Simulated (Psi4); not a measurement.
# GeH3 (SMILES [GeH3]) at UBLYP/def2-TZVPP

What is the vertical doublet–quartet gap of GeH3 at UBLYP/def2-TZVPP? The job is set up through a Python script.

Program for the calculation: Psi4 1.11.

## 1. The system as given

The species is GeH3 (4 atoms), meant as a doublet with charge 0. SMILES: `[GeH3]`. Geometry: relaxed at PBE0-D4/def2-TZVP.

Bond lengths: Ge1–H2 1.539 Å, Ge1–H3 1.539 Å, Ge1–H4 1.539 Å. Angles: H2–Ge1–H3 111.1°, H2–Ge1–H4 111.1°, H3–Ge1–H4 111.1°.

## 2. Energy and forces at UBLYP/def2-TZVPP

geh3.xyz

```xyz
4
GeH3
Ge     0.214600    -0.125900    -0.249400
H      1.055000     0.109600     1.018300
H     -0.882800    -1.175900    -0.000100
H     -0.386800     1.192200    -0.768800
```

calc.py

```python
import psi4

psi4.set_memory('2200 MB')
psi4.set_num_threads(1)
psi4.set_output_file('psi4.out', False)

with open('geh3.xyz') as f:
    atoms = ''.join(f.readlines()[2:])
mol = psi4.geometry('0 2\n' + atoms + 'symmetry c1')

options = {'basis': 'def2-TZVPP', 'reference': 'uks', 'puream': True, 'e_convergence': 1e-09, 'd_convergence': 1e-08, 'scf_type': 'pk', 'dft_radial_points': 99, 'dft_spherical_points': 590, 'maxiter': 100}
psi4.set_options(options)

result, w = psi4.gradient("blyp", molecule=mol, return_wfn=True)
psi4.oeprop(w, "MAYER_INDICES", "WIBERG_LOWDIN_INDICES", "MULLIKEN_CHARGES")
print('gradient / Eh bohr^-1')
print(result.np.round(6))
print(f'energy = {w.energy():.10f} Eh')
```

Started as:

```sh
$ python calc.py
```

psi4.out:

```text
[...]
  Running in c1 symmetry.
[...]
  Nuclear repulsion =   33.632092845179443
[...]
  Multiplicity = 2
[...]
  Nalpha       = 18
  Nbeta        = 17
[...]
    Number of basis functions: 90
[...]
   @UKS iter   1: -2076.98072112927548   -1.26766e+00   3.62108e-02 ADIIS/DIIS
[...]
   @UKS iter  12: -2078.79594963059799   -5.45697e-12   4.79661e-09 DIIS
[...]
   @S^2 Observed:                7.510401712E-01
[...]
  @UKS Final Energy: -2078.79594963059799
   => Energetics <=
    Nuclear Repulsion Energy =             33.6320928451794430
    One-Electron Energy =               -2962.6021451815522596
    Two-Electron Energy =                 930.2982563469952311
    DFT Exchange-Correlation Energy =     -80.1241536412204027
    Empirical Dispersion Energy =           0.0000000000000000
    VV10 Nonlocal Energy =                  0.0000000000000000
    Total Energy =                      -2078.7959496305979883
  UHF NO Occupations:
  HONO-2 :   16  A 1.9998930
  HONO-1 :   17  A 1.9997122
[...]
 Multipole Moments:
 ------------------------------------------------------------------------------------
     Multipole            Electronic (a.u.)      Nuclear  (a.u.)        Total (a.u.)
 ------------------------------------------------------------------------------------
 L = 1.  Multiply by 2.5417464519 to convert [e a0] to [Debye]
 Dipole X            :          0.8983840           -0.8784999            0.0198840
 Dipole Y            :         -0.5270391            0.5153921           -0.0116470
 Dipole Z            :         -1.0440475            1.0209594           -0.0230882
 Magnitude           :                                                    0.0326204
[...]
  -Total Gradient:
     Atom            X                  Y                   Z
    ------   -----------------  -----------------  -----------------
       1       -0.002860180619     0.001689844458     0.003336794310
       2       -0.001906985616    -0.000733032001    -0.003490326095
       3        0.003009806465     0.002524764627    -0.000898568181
       4        0.001757407896    -0.003481521060     0.001052141371
[...]
  Mulliken Charges: (a.u.)
   Center  Symbol    Alpha    Beta     Spin     Total
       1    GE    16.45888 15.56271  0.89617 -0.02160
       2     H     0.51370  0.47909  0.03461  0.00721
       3     H     0.51371  0.47910  0.03461  0.00719
       4     H     0.51370  0.47909  0.03461  0.00720
   Total alpha = 18.00000, Total beta = 17.00000, Total charge =  0.00000
  Mayer Bond Indices:
  Total Bond Index:
  Irrep: 1 Size: 4 x 4
[...]
```

On the terminal:

```text
gradient / Eh bohr^-1
[[-0.00286   0.00169   0.003337]
 [-0.001907 -0.000733 -0.00349 ]
 [ 0.00301   0.002525 -0.000899]
 [ 0.001757 -0.003482  0.001052]]
energy = -2078.7959496306 Eh
```

Run time: 13 s. Hardware: 1 thread of Intel Xeon 6975P-C (Granite Rapids), shared host; peak memory 0.89 GiB.

## 3. The quartet at the same level

job.py

```python
import psi4

psi4.set_memory(2200000000)
psi4.set_num_threads(1)
psi4.set_output_file('geh3.out', False)

mol = psi4.geometry("""
0 4
Ge
H 1 1.539089
H 1 1.539135 2 111.11836
H 1 1.539106 2 111.11762 3 124.27885
symmetry c1
""")

options = {'reference': 'uks', 'puream': True, 'e_convergence': 1e-09, 'd_convergence': 1e-08, 'scf_type': 'pk', 'dft_radial_points': 99, 'dft_spherical_points': 590, 'maxiter': 100}
psi4.set_options(options)

E = psi4.gradient("blyp/def2-TZVPP", molecule=mol)
print('gradient / Eh bohr^-1')
print(E.np.round(6))
```

Started as:

```sh
$ python job.py
```

geh3.out:

```text
[...]
  Running in c1 symmetry.
[...]
  Nuclear repulsion =   33.632093081797727
[...]
  Multiplicity = 4
[...]
  Nalpha       = 19
  Nbeta        = 16
[...]
    Number of basis functions: 90
[...]
   @UKS iter   1: -2076.79808566294514   -1.08502e+00   3.56873e-02 DIIS/ADIIS
[...]
   @UKS iter  37: -2078.50885555339346   -1.81899e-12   6.55070e-09 DIIS
[...]
   @S^2 Observed:                3.753239053E+00
[...]
    Orbital Energies [Eh]
    ---------------------
    Alpha Occupied:
       1A   -397.211288     2A    -49.216440     3A    -43.842301
       4A    -43.839738     5A    -43.838946     6A     -5.992177
       7A     -4.217650     8A     -4.208894     9A     -4.207770
      10A     -1.129282    11A     -1.125109    12A     -1.124703
      13A     -1.117439    14A     -1.117208    15A     -0.553519
      16A     -0.390431    17A     -0.347088    18A     -0.214685
      19A     -0.044140
    Alpha Virtual:
      20A     -0.010986    21A     -0.006518    22A      0.097469
      23A      0.123625    24A      0.128095    25A      0.135141
[...]
  @UKS Final Energy: -2078.50885555339346
   => Energetics <=
    Nuclear Repulsion Energy =             33.6320930817977271
    One-Electron Energy =               -2961.2575978232230227
    Two-Electron Energy =                 929.2136924705811225
    DFT Exchange-Correlation Energy =     -80.0970432825492367
    Empirical Dispersion Energy =           0.0000000000000000
    VV10 Nonlocal Energy =                  0.0000000000000000
    Total Energy =                      -2078.5088555533934596
  UHF NO Occupations:
  HONO-2 :   17  A 1.0000000
  HONO-1 :   18  A 1.0000000
[...]
 Multipole Moments:
 ------------------------------------------------------------------------------------
     Multipole            Electronic (a.u.)      Nuclear  (a.u.)        Total (a.u.)
 ------------------------------------------------------------------------------------
 L = 1.  Multiply by 2.5417464519 to convert [e a0] to [Debye]
 Dipole X            :         -1.3168106            1.2141436           -0.1026670
 Dipole Y            :         -0.5160818            0.6418070            0.1257252
 Dipole Z            :         -0.5468557            0.4400998           -0.1067559
 Magnitude           :                                                    0.1942786
[...]
  -Total Gradient:
     Atom            X                  Y                   Z
    ------   -----------------  -----------------  -----------------
       1       -0.003561953984     0.088006702797    -0.036017781618
       2        0.013656911636     0.001950133515    -0.035889130747
       3        0.009305379977    -0.114442194601     0.049471580730
       4       -0.019400335254     0.024485167630     0.022435463133
[...]
```

The script printed:

```text
gradient / Eh bohr^-1
[[-0.003562  0.088007 -0.036018]
 [ 0.013657  0.00195  -0.035889]
 [ 0.009305 -0.114442  0.049472]
 [-0.0194    0.024485  0.022435]]
```

It took 26 s on 1 thread of Intel Xeon 6975P-C (Granite Rapids), shared host; peak memory 0.89 GiB.

## 4. Outcome

Level: UBLYP/def2-TZVPP.

| quantity | value |
| --- | --- |
| doublet: total energy | -2078.79595 Eh |
| doublet: dipole moment | 0.08 D |
| doublet: HOMO energy (highest over α and β) | -4.99 eV |
| doublet: LUMO energy (lowest over α and β) | -3.79 eV |
| doublet: ⟨S²⟩ | 0.751 |
| doublet: largest force on an atom | 0.242 eV/Å |
| quartet: total energy | -2078.50886 Eh |
| quartet: dipole moment | 0.49 D |
| quartet: HOMO energy (highest over α and β) | -1.20 eV |
| quartet: ⟨S²⟩ | 3.753 |
| quartet: largest force on an atom | 6.429 eV/Å |
| vertical energy of the quartet above the doublet | 7.812 eV |

**Reading.** At this shape the quartet lies 7.81 eV (754 kJ/mol) above the doublet.
